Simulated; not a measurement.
# In2As3: what a guessed cell relaxes into, part 3 of 3

The task: take a trial cell of In2As3 to zero force and stress.

DFT PBE, scalar-relativistic, plane waves, PAW. Earlier steps stand in the parts before.

### Step 5. Final relaxation

The end of the coarse run is made exact in the group found at a tolerance of 0.06 Å and reduced to its primitive cell.

Contents of input.yaml:

```yaml
crystal:
  lattice:
    - [4.1688033187, 0.0, 0.0]
    - [0.0, 4.1688033187, 0.0]
    - [0.0, 0.0, 7.1385495695]
  atoms:
    - { symbol: In, position: [0.5, 0.0, 0.3321524061] }
    - { symbol: In, position: [0.0, 0.5, 0.6678475939] }
    - { symbol: As, position: [0.0, 0.5, 0.2517646186] }
    - { symbol: As, position: [0.5, 0.0, 0.7482353814] }
    - { symbol: As, position: [0.5, 0.5, 0.0] }
basis:
  ecutwfc: 420
kpoints:
  mp_grid: { grid: [10, 10, 6] }
hamiltonian:
  xc: pbe
scf:
  occupations: { method: gaussian, width: 0.1 }
output:
  forces: true
  stress: true
  eigenvalues: true
relax:
  adjacent_minimum: "off"
  f_tol: 0.01
  max_steps: 80
  cell: { stress_tol: 0.05 }
```

The run is started by

```bash
$ dft run input.yaml --threads 1 --pin off --max-ram 2560MiB --backend cpu --events-out ev --progress --plain --runs-dir out
```

Output:

```text
Warning: RAYON_NUM_THREADS=1 ignored (pool sized by the plan → 1); use --threads N
Engine: dft, x86_64-unknown-linux-gnu
Pseudopotentials: kind: paw
Pseudopotential: In, paw, valence charge 13, recommended cutoff 420 eV (normal), In.paw
Pseudopotential: As, paw, valence charge 15, recommended cutoff 420 eV (normal), As.paw
Functional definition: PBE
  parameter kappa = 0.804
  parameter beta = 0.06672455060314922
  exchange = pbe_x(kappa = kappa, mu = beta*pi^2/3)
  correlation = pbe_c(beta = beta)
Crystal: 5 atoms, lattice volume = 124.060 Å³
Basis set: ecut = 420 eV, 2415 PW (Γ), exchange–correlation on 60×60×96 points (8 copies of the dense FFT grid, shifted against one another)
Bands: 43, of which v1, the nominal top of the filled ones, is band 36 counted from 1 (35 counted from 0)
Symmetry: 8 space group operations
Space group: P-4m2 (ITA 115), of the structure as read, at distance tolerance 5.0e-5 Å
k-points: 84 of 600 (time reversal used)
Non-local potential: In, projectors of the file, l = 0: 2, l = 1: 2, l = 2: 2, l = 3: 2
Non-local potential: As, projectors of the file, l = 0: 2, l = 1: 2, l = 2: 3, l = 3: 1
PAW form: soft (Blöchl's): semilocal exchange-correlation on the pseudo side does not see the compensation charge
PAW one-centre angular grid: In, 590 points (default); XC on 64 Gauss nodes
PAW one-centre angular grid: As, 590 points (default); XC on 64 Gauss nodes
Initial density: superposition of atomic densities (neutral atoms: chi_scale 0, normalization atom), corrected by the library's trained network
Initial wavefunctions: pseudopotential atomic-orbital guess
Functional: x = pbe(κ = 0.804, μ = 0.2195149727645171), c = pbe(β = 0.06672455060314922)
SCF iter   1: F=—  HF=-25763.491628 eV  |F-HF|=—  |Δ(HF+E_count)|=         —  Δρ=1.38e-3  dr2=2.62e-3  ethr=1.77e-3  ⟨swp⟩=6.9  Hψ=13648  notcnv=0
preconditioner: auto → LDOS  [metal: Δε(μ)=0.007 eV  Ē_g=12.717 eV  σ=0.100 eV  W_gap=0.04  n_scr=36 (ndim 8)  ℏωp=21.3 eV  f_vac=0.028  D(μ)=2.32/eV (n_scr^D=16)  β→1.0]
SCF iter   2: F=—  HF=-25763.490225 eV  |F-HF|=—  |Δ(HF+E_count)|=   1.40e-3  Δρ=8.55e-4  dr2=9.82e-4  ethr=3.69e-6  ⟨swp⟩=2.0  Hψ=7282  notcnv=0
SCF iter   3: F=—  HF=-25763.489818 eV  |F-HF|=—  |Δ(HF+E_count)|=   4.07e-4  Δρ=1.93e-4  dr2=6.19e-5  ethr=1.38e-6  ⟨swp⟩=2.0  Hψ=6410  notcnv=0
SCF iter   4: F=—  HF=-25763.489847 eV  |F-HF|=—  |Δ(HF+E_count)|=   2.93e-5  Δρ=6.82e-5  dr2=4.65e-6  ethr=8.71e-8  ⟨swp⟩=2.0  Hψ=5152  notcnv=0
SCF iter   5: F=—  HF=-25763.489847 eV  |F-HF|=—  |Δ(HF+E_count)|=   4.46e-7  Δρ=1.86e-5  dr2=6.90e-7  ethr=6.55e-9  ⟨swp⟩=2.0  Hψ=5147  notcnv=0
SCF iter   6: F=-25763.489847 eV  HF=-25763.489847 eV  |F-HF|=1.03e-8  |Δ(HF+E_count)|=   9.76e-8  Δρ=3.26e-6  dr2=1.08e-8  ethr=1.41e-10  ⟨swp⟩=7.1  Hψ=17180  notcnv=0
SCF 1 converged in 6 iterations: F = -25763.489847 eV  dr2 = 1.08e-8
relax step   1: F+E_penalty+E_count = -25763.48984705 eV  Δ(F+E_penalty+E_count) = +0.000e0 eV  max|allowed force component| = 7.036e-2 eV/Å  Δτ_max = 0.0000 Å  P = +0.365 GPa  Ω = 124.060 Å³  (6 SCF iters, dr2 threshold 1.00e-7 eV, accepted)
Crystal: 5 atoms, lattice volume = 125.153 Å³
Basis set: ecut = 420 eV, 2423 PW (Γ), exchange–correlation on 60×60×96 points (8 copies of the dense FFT grid, shifted against one another)
Initial density: handed on by an earlier stage of this run
Initial wavefunctions: those handed on with the density
iter 1 solved again at ethr=4.61e-6 eV; its pass at ethr=3.10e-3 eV (dr2=3.27e-3 eV) is discarded
SCF iter   1: F=—  HF=-25763.496602 eV  |F-HF|=—  |Δ(HF+E_count)|=         —  Δρ=1.33e-3  dr2=3.41e-3  ethr=4.61e-6  ⟨swp⟩=2.1  Hψ=15313  notcnv=0
preconditioner: auto → LDOS  [metal: Δε(μ)=0.011 eV  Ē_g=12.687 eV  σ=0.100 eV  W_gap=0.06  n_scr=36 (ndim 8)  ℏωp=21.3 eV  f_vac=0.028  D(μ)=2.27/eV (n_scr^D=16)  β→1.0]
SCF iter   2: F=—  HF=-25763.496719 eV  |F-HF|=—  |Δ(HF+E_count)|=   1.17e-4  Δρ=1.09e-3  dr2=3.27e-3  ethr=4.61e-6  ⟨swp⟩=2.1  Hψ=6050  notcnv=0
SCF iter   3: F=—  HF=-25763.495884 eV  |F-HF|=—  |Δ(HF+E_count)|=   8.35e-4  Δρ=1.37e-4  dr2=2.73e-5  ethr=4.61e-6  ⟨swp⟩=2.0  Hψ=5349  notcnv=0
SCF iter   4: F=—  HF=-25763.495911 eV  |F-HF|=—  |Δ(HF+E_count)|=   2.68e-5  Δρ=3.03e-5  dr2=1.84e-6  ethr=3.85e-8  ⟨swp⟩=2.0  Hψ=5408  notcnv=0
SCF iter   5: F=-25763.495911 eV  HF=-25763.495911 eV  |F-HF|=2.05e-9  |Δ(HF+E_count)|=   3.35e-7  Δρ=7.79e-6  dr2=9.47e-8  ethr=5.78e-10  ⟨swp⟩=6.3  Hψ=15733  notcnv=0
SCF 2 converged in 5 iterations: F = -25763.495911 eV  dr2 = 9.47e-8
relax step   2: F+E_penalty+E_count = -25763.49591079 eV  Δ(F+E_penalty+E_count) = -6.064e-3 eV  max|allowed force component| = 6.732e-2 eV/Å  Δτ_max = 0.0258 Å  P = -0.023 GPa  Ω = 125.153 Å³  energy of the carried Pulay correction = -2.194e-4 eV  (5 SCF iters, dr2 threshold 4.11e-7 eV, accepted)
Crystal: 5 atoms, lattice volume = 125.126 Å³
iter 1 solved again at ethr=4.56e-5 eV; its pass at ethr=3.10e-3 eV (dr2=3.24e-2 eV) is discarded
SCF iter   1: F=—  HF=-25763.504563 eV  |F-HF|=—  |Δ(HF+E_count)|=         —  Δρ=3.59e-3  dr2=3.41e-2  ethr=4.56e-5  ⟨swp⟩=1.4  Hψ=14332  notcnv=0
preconditioner: auto → LDOS  [metal: Δε(μ)=0.014 eV  Ē_g=12.686 eV  σ=0.100 eV  W_gap=0.08  n_scr=36 (ndim 8)  ℏωp=21.3 eV  f_vac=0.025  D(μ)=2.39/eV (n_scr^D=16)  β→1.0]
SCF iter   2: F=—  HF=-25763.504171 eV  |F-HF|=—  |Δ(HF+E_count)|=   3.92e-4  Δρ=2.97e-3  dr2=2.45e-2  ethr=4.56e-5  ⟨swp⟩=2.0  Hψ=6805  notcnv=0
SCF iter   3: F=—  HF=-25763.498158 eV  |F-HF|=—  |Δ(HF+E_count)|=   6.01e-3  Δρ=4.14e-4  dr2=3.62e-4  ethr=3.45e-5  ⟨swp⟩=2.0  Hψ=5703  notcnv=0
SCF iter   4: F=—  HF=-25763.498128 eV  |F-HF|=—  |Δ(HF+E_count)|=   3.02e-5  Δρ=1.14e-4  dr2=2.91e-5  ethr=5.10e-7  ⟨swp⟩=2.0  Hψ=6534  notcnv=0
SCF iter   5: F=—  HF=-25763.498145 eV  |F-HF|=—  |Δ(HF+E_count)|=   1.63e-5  Δρ=2.85e-5  dr2=1.50e-6  ethr=4.09e-8  ⟨swp⟩=2.0  Hψ=6606  notcnv=0
SCF iter   6: F=-25763.498145 eV  HF=-25763.498145 eV  |F-HF|=5.87e-8  |Δ(HF+E_count)|=   6.00e-7  Δρ=7.10e-6  dr2=9.39e-8  ethr=3.99e-10  ⟨swp⟩=6.1  Hψ=15724  notcnv=0
SCF 3 converged in 6 iterations: F = -25763.498145 eV  dr2 = 9.39e-8
relax step   3: F+E_penalty+E_count = -25763.49814512 eV  Δ(F+E_penalty+E_count) = -2.234e-3 eV  max|allowed force component| = 6.161e-2 eV/Å  Δτ_max = 0.0759 Å  P = +0.290 GPa  Ω = 125.126 Å³  energy of the carried Pulay correction = -2.140e-4 eV  (6 SCF iters, dr2 threshold 2.83e-7 eV, accepted)
[... from here on, the SCF cycles and remarks between the steps are left out ...]
relax step   4: F+E_penalty+E_count = -25763.50169956 eV  Δ(F+E_penalty+E_count) = -3.554e-3 eV  max|allowed force component| = 4.424e-3 eV/Å  Δτ_max = 0.0231 Å  P = -0.035 GPa  Ω = 125.610 Å³  energy of the carried Pulay correction = -3.106e-4 eV  (5 SCF iters, dr2 threshold 5.00e-7 eV, accepted)
relax step   5: F+E_penalty+E_count = -25763.50561479 eV  Δ(F+E_penalty+E_count) = -3.915e-3 eV  max|allowed force component| = 2.810e-2 eV/Å  Δτ_max = 0.0289 Å  P = -0.105 GPa  Ω = 125.632 Å³  energy of the carried Pulay correction = -3.149e-4 eV  (6 SCF iters, dr2 threshold 1.04e-7 eV, accepted)
relax step   6: F+E_penalty+E_count = -25763.52494718 eV  Δ(F+E_penalty+E_count) = -1.933e-2 eV  max|allowed force component| = 7.177e-2 eV/Å  Δτ_max = 0.1006 Å  P = -0.210 GPa  Ω = 125.669 Å³  energy of the carried Pulay correction = -3.223e-4 eV  (7 SCF iters, dr2 threshold 1.16e-7 eV, accepted)
relax step   7: F+E_penalty+E_count = -25763.54926950 eV  Δ(F+E_penalty+E_count) = -2.432e-2 eV  max|allowed force component| = 1.226e-1 eV/Å  Δτ_max = 0.0799 Å  P = -0.380 GPa  Ω = 125.666 Å³  energy of the carried Pulay correction = -3.218e-4 eV  (6 SCF iters, dr2 threshold 4.35e-7 eV, accepted)
relax step   8: F+E_penalty+E_count = -25763.56390691 eV  Δ(F+E_penalty+E_count) = -1.464e-2 eV  max|allowed force component| = 4.995e-2 eV/Å  Δτ_max = 0.0732 Å  P = +0.046 GPa  Ω = 124.840 Å³  energy of the carried Pulay correction = -1.568e-4 eV  (6 SCF iters, dr2 threshold 5.00e-7 eV, accepted)
relax step   9: F+E_penalty+E_count = -25763.17357668 eV  Δ(F+E_penalty+E_count) = +3.903e-1 eV  max|allowed force component| = 9.393e-1 eV/Å  Δτ_max = 0.1887 Å  P = +0.064 GPa  Ω = 120.430 Å³  energy of the carried Pulay correction = +7.430e-4 eV  (7 SCF iters, dr2 threshold 1.56e-7 eV, rejected (line search))
relax step  10: F+E_penalty+E_count = -25763.55966907 eV  Δ(F+E_penalty+E_count) = +4.238e-3 eV  max|allowed force component| = 1.013e-1 eV/Å  Δτ_max = 0.0636 Å  P = -0.073 GPa  Ω = 125.011 Å³  energy of the carried Pulay correction = -1.910e-4 eV  (11 SCF iters, rejected (line search))
relax step  11: F+E_penalty+E_count = -25763.56524588 eV  Δ(F+E_penalty+E_count) = -1.339e-3 eV  max|allowed force component| = 6.956e-3 eV/Å  Δτ_max = 0.0223 Å  P = +0.055 GPa  Ω = 124.773 Å³  energy of the carried Pulay correction = -1.433e-4 eV  (9 SCF iters, accepted)
relax step  12: F+E_penalty+E_count = -25763.56526061 eV  Δ(F+E_penalty+E_count) = -1.473e-5 eV  max|allowed force component| = 6.158e-3 eV/Å  Δτ_max = 0.0043 Å  P = -0.049 GPa  Ω = 124.936 Å³  energy of the carried Pulay correction = -1.760e-4 eV  (6 SCF iters, dr2 threshold 2.62e-8 eV, accepted)
relax step  13: F+E_penalty+E_count = -25763.56531505 eV  Δ(F+E_penalty+E_count) = -5.444e-5 eV  max|allowed force component| = 2.114e-4 eV/Å  Δτ_max = 0.0012 Å  P = +0.003 GPa  Ω = 124.818 Å³  energy of the carried Pulay correction = -1.523e-4 eV  (5 SCF iters, dr2 threshold 7.11e-9 eV, accepted)
relax step  14: F+E_penalty+E_count = -25763.57515493 eV  Δ(F+E_penalty+E_count) = -9.840e-3 eV  max|allowed force component| = 1.259e-3 eV/Å  Δτ_max = 0.0000 Å  P = +0.157 GPa  Ω = 124.818 Å³  stress off target by 4.57e-1 GPa  SCF on the basis re-selected at this cell (its energy is not comparable with the rows above)  (6 SCF iters)
relax step  15: F+E_penalty+E_count = -25763.57818323 eV  Δ(F+E_penalty+E_count) = -3.028e-3 eV  max|allowed force component| = 2.706e-3 eV/Å  Δτ_max = 0.0149 Å  P = +0.067 GPa  Ω = 125.021 Å³  energy of the carried Pulay correction = -3.239e-5 eV  (5 SCF iters, dr2 threshold 5.00e-7 eV, accepted)
relax step  16: F+E_penalty+E_count = -25763.57863676 eV  Δ(F+E_penalty+E_count) = -4.535e-4 eV  max|allowed force component| = 4.826e-3 eV/Å  Δτ_max = 0.0125 Å  P = +0.006 GPa  Ω = 125.204 Å³  energy of the carried Pulay correction = -6.284e-5 eV  (5 SCF iters, dr2 threshold 9.73e-8 eV, accepted)
relax step  17: F+E_penalty+E_count = -25763.57870304 eV  Δ(F+E_penalty+E_count) = -6.628e-5 eV  max|allowed force component| = 9.808e-4 eV/Å  Δτ_max = 0.0034 Å  P = +0.004 GPa  Ω = 125.219 Å³  energy of the carried Pulay correction = -6.718e-5 eV  (7 SCF iters, accepted)
iter 1 solved again at ethr=1.81e-7 eV; its pass at ethr=3.10e-3 eV (dr2=1.29e-4 eV) is discarded
SCF iter   1: F=—  HF=-25763.578795 eV  |F-HF|=—  |Δ(HF+E_count)|=         —  Δρ=2.19e-5  dr2=7.73e-8  ethr=1.81e-7  ⟨swp⟩=2.3  Hψ=21183  notcnv=0
eigensolver tolerance schedule: the retry pair's looser diagonalisation over-reported the residual by 1664.85 of it (diagonalisation noise at 0.11 of the residual, at the tolerance the schedule requests for it); recorded, not acted on — ethr = c·dr2/N_el stays at c = 1.0e-1
preconditioner: auto → LDOS  [metal: Δε(μ)=0.025 eV  Ē_g=12.626 eV  σ=0.100 eV  W_gap=0.14  n_scr=38 (ndim 8)  ℏωp=21.2 eV  f_vac=0.014  D(μ)=2.23/eV (n_scr^D=8)  β→1.0]
SCF iter   2: F=—  HF=-25763.578782 eV  |F-HF|=—  |Δ(HF+E_count)|=   1.29e-5  Δρ=4.11e-6  dr2=1.30e-8  ethr=1.09e-10  ⟨swp⟩=3.0  Hψ=7194  notcnv=0
SCF iter   3: F=—  HF=-25763.578782 eV  |F-HF|=—  |Δ(HF+E_count)|=   7.57e-9  Δρ=1.59e-6  dr2=2.31e-9  ethr=1.83e-11  ⟨swp⟩=2.0  Hψ=6600  notcnv=0
SCF iter   4: F=—  HF=-25763.578782 eV  |F-HF|=—  |Δ(HF+E_count)|=  6.40e-10  Δρ=3.75e-7  dr2=1.32e-10  ethr=3.26e-12  ⟨swp⟩=2.0  Hψ=6517  notcnv=0
SCF iter   5: F=-25763.578782 eV  HF=-25763.578782 eV  |F-HF|=1.09e-11  |Δ(HF+E_count)|=  3.64e-12  Δρ=3.93e-8  dr2=2.28e-12  ethr=1.00e-12  ⟨swp⟩=4.5  Hψ=12208  notcnv=0
SCF 18 converged in 5 iterations: F = -25763.578782 eV  dr2 = 2.28e-12
relax step  18: F+E_penalty+E_count = -25763.57878238 eV  Δ(F+E_penalty+E_count) = -7.934e-5 eV  max|allowed force component| = 9.850e-4 eV/Å  Δτ_max = 0.0000 Å  P = +0.003 GPa  Ω = 125.219 Å³  stress off target by 6.71e-3 GPa  SCF on the basis re-selected at this cell (its energy is not comparable with the rows above)  (5 SCF iters)
basis re-selected at this cell: Δ(F+E_penalty+E_count) = -7.934e-5 eV, ΔP = -0.000 GPa vs the last step (what re-selecting the basis moved, of the pressure what is left beyond the Pulay correction that the steps carried, after the strain that the cell walked since its last selection, with what the two solves' SCF thresholds leave and, on support functions, any second-order correction that the steps lacked; it is no measure of the basis error at this ecutwfc). This SCF's stress stands 6.71e-3 GPa from its target on what of the cell is left free (relax.cell.stress_tol is 5.00e-2 GPa) and its largest allowed force component is 9.85e-4 eV/Å (relax.f_tol is 1.00e-2 eV/Å): within both
SCF converged after 5 iterations
Free energy (F): -25763.578782 eV
Harris-Foulkes:  -25763.578782 eV  (|F-HF|=1.09e-11)
Internal energy: -25763.567655 eV  (E = F + TS)
E sigma→0 (E₀):  -25763.573219 eV
Entropy (-TS):   -0.011127 eV (-2.225 meV/atom)
Fermi energy:    9.352625 eV
--- Per-component energies (eV) ---
  E_band       = -811.939779
  E_kinetic    = 787.196868
  E_local      = -7724.801203  (includes V_loc(G=0)·N_el)
  E_nonlocal   = -1280.066831
  E_hartree    = 3869.588806
  E_xc         = -668.400194
  E_vxc        = -435.752322  (∫ρ·V_xc dr)
  E_paw        = -13807.295585  (= ΣΔE_a)
  E_vpaw       = 102.305881  (= ΣTr[D̂ρ^β])
  E_aug_tail   = 0.000077  (compensation charges beyond the density's cutoff)
  E_ewald      = -6939.789594
  E_smearing   = -0.011127  (= −TS)
  E_closure    = -0.000000  (closes the sum)
  Σ components = -25763.578782   (vs F -25763.578782, Δ=0.00e0)
--- Forces (eV/Å), atoms counted from 1 ---
  atom   1  In     0.00000000     0.00000000    -0.00098502
  atom   2  In     0.00000000     0.00000000     0.00098502
  atom   3  As    -0.00000000     0.00000000     0.00066580
  atom   4  As    -0.00000000     0.00000000    -0.00066580
  atom   5  As     0.00000000     0.00000000    -0.00000000
  max |Σ_I F_I| component: 1.46e-16 eV/Å
--- Stress (GPa, compression-positive) ---
        0.001212       0.000000      -0.000000
        0.000000       0.001212       0.000000
       -0.000000       0.000000       0.006708
  P = ⅓ Tr σ = 0.0030 GPa (0.030 kbar)
--- Band table (eV; the first three rows and the last of 84) ---
  k-point 0: bands = ["-26.8315", "-26.8298", "-26.8298", "-26.8029", "-26.7957", "-26.4174", "-26.4161", "-26.4147", "-26.4147", "-26.3561", "-26.3561", "-26.3466", "-26.3462", "-26.3310", "-26.3299", "-5.1533", "-5.1476", "-5.1011", "-5.1011", "-5.0650", "-5.0577", "-5.0327", "-4.9869", "-4.9869", "-4.9783", "-4.1606", "-2.2126", "0.1052", "4.1033", "5.5384", "6.6094", "6.6094", "8.1553", "8.7212", "8.7212", "10.3133", "10.7771", "10.8439", "10.8439", "11.3003", "13.9913", "14.1360", "14.8949"]
  k-point 1: bands = ["-26.8315", "-26.8298", "-26.8298", "-26.8029", "-26.7957", "-26.4174", "-26.4161", "-26.4147", "-26.4147", "-26.3561", "-26.3561", "-26.3466", "-26.3462", "-26.3310", "-26.3299", "-5.1532", "-5.1474", "-5.1010", "-5.1010", "-5.0652", "-5.0578", "-5.0324", "-4.9870", "-4.9870", "-4.9783", "-4.1502", "-2.2714", "0.2475", "3.7048", "5.9455", "6.6244", "6.6244", "8.1589", "8.6423", "8.6423", "10.1430", "10.5434", "10.9973", "10.9973", "11.6879", "13.9362", "14.1739", "14.6087"]
  k-point 2: bands = ["-26.8315", "-26.8298", "-26.8298", "-26.8029", "-26.7957", "-26.4174", "-26.4161", "-26.4147", "-26.4147", "-26.3561", "-26.3561", "-26.3466", "-26.3462", "-26.3310", "-26.3299", "-5.1532", "-5.1469", "-5.1009", "-5.1009", "-5.0657", "-5.0578", "-5.0319", "-4.9871", "-4.9871", "-4.9783", "-4.1283", "-2.3801", "0.5638", "3.0963", "6.5708", "6.6558", "6.6558", "8.1483", "8.4999", "8.4999", "9.8231", "10.3144", "11.3215", "11.3215", "12.1918", "13.8746", "14.1017", "14.1017"]
  k-point 83: bands = ["-26.8290", "-26.8265", "-26.8265", "-26.8017", "-26.7967", "-26.4214", "-26.4173", "-26.4162", "-26.4162", "-26.3566", "-26.3562", "-26.3474", "-26.3474", "-26.3268", "-26.3268", "-5.1865", "-5.1865", "-5.1672", "-5.1572", "-5.0151", "-5.0049", "-5.0049", "-4.9975", "-4.9575", "-4.9575", "-1.5659", "-0.8985", "-0.8985", "3.9510", "5.1642", "5.1642", "5.7824", "6.1116", "6.9926", "6.9926", "7.4376", "8.7072", "9.6388", "9.6388", "10.9564", "12.4458", "14.6073", "14.6073"]
--- Relaxed structure (16 steps of the walk, 14 accepted, 2 SCFs on fresh bases) ---
  F+E_penalty+E_count = -25763.57878238 eV   max|allowed force component| = 9.850e-4 eV/Å   (the final SCF, on the basis selected at the relaxed cell)
  cell:  # Å, volume = 125.2186 Å³
    - [3.8506388386529142, 0.0, 2.3181246574844761e-32]
    - [0.0, 3.8506388386529142, 0.0]
    - [3.9694959226077105e-32, 0.0, 8.445069300231859]
  atoms:
    - { symbol: In, position: [0.5, 0.0, 0.368110438574993] }
    - { symbol: In, position: [2.855075220968861e-33, 0.5, 0.6318895614250069] }
    - { symbol: As, position: [-4.398109401880832e-33, 0.5, 0.2094814681120047] }
    - { symbol: As, position: [0.5, 0.0, 0.7905185318879954] }
    - { symbol: As, position: [0.5, 0.5, -5.832188040176272e-19] }
```

It took 10 min on 1 thread of Intel Xeon 6975P-C (Granite Rapids), shared host; peak memory 0.67 GiB.

The steps of the relaxation:

```csv
step,energy from step 1 (eV/cell),largest force component (eV/Å),pressure (GPa),volume (Å³)
1,0.0000,0.0704,0.36,124.06
2,-0.0061,0.0673,-0.02,125.15
3,-0.0083,0.0616,0.29,125.13
4,-0.0119,0.0044,-0.04,125.61
5,-0.0158,0.0281,-0.10,125.63
6,-0.0351,0.0718,-0.21,125.67
7,-0.0594,0.1226,-0.38,125.67
8,-0.0741,0.0500,0.05,124.84
9,0.3163,0.9393,0.06,120.43
10,-0.0698,0.1013,-0.07,125.01
11,-0.0754,0.0070,0.06,124.77
12,-0.0754,0.0062,-0.05,124.94
13,-0.0755,0.0002,0.00,124.82
14,-0.0853,0.0013,0.16,124.82
15,-0.0883,0.0027,0.07,125.02
16,-0.0888,0.0048,0.01,125.20
17,-0.0889,0.0010,0.00,125.22
18,-0.0889,0.0010,0.00,125.22
```

Step 1 is the start. Steps 14, 18 each repeat the geometry before them on a plane-wave basis chosen anew, so the energy can jump there without any move. Steps 9, 10 were tried and not accepted.

|  | before | after | change |
| --- | --- | --- | --- |
| a (Å) | 4.169 | 3.851 | -7.6 % |
| b (Å) | 4.169 | 3.851 | -7.6 % |
| c (Å) | 7.139 | 8.445 | +18.3 % |
| volume (Å³/atom) | 24.81 | 25.04 | +0.9 % |
| shortest distance (Å) | 2.752 | 2.615 | -5.0 % |
| space group (0.01 Å) | P-4m2 | P-4m2 | same |

The run keeps the 8 symmetry operations of the start, so it could not have lowered the symmetry.

### Step 6. Results

This closing draws on all 3 parts. Changes of volume or cell count from the first structure of part 1.

```
                              quantity                                                                      value
symmetry at the end (tolerance 0.05 Å)                                                space group P-4m2 (No. 115)
                     conventional cell  a = 3.851 Å, b = 3.851 Å, c = 8.445 Å, α = 90.00°, β = 90.00°, γ = 90.00°
                                volume                                                              25.04 Å³/atom
              energy over the elements                                                              +0.10 eV/atom
                       gap on the mesh                                                               none (metal)
```

What this shows: The space group P-4m2 (No. 115) is kept, and the volume per atom grows by 10.9 % from the first guess. The formation energy is positive, so the separate elements lie lower. No finished test with a distortion of lower symmetry is shown, so the end may be a saddle point.
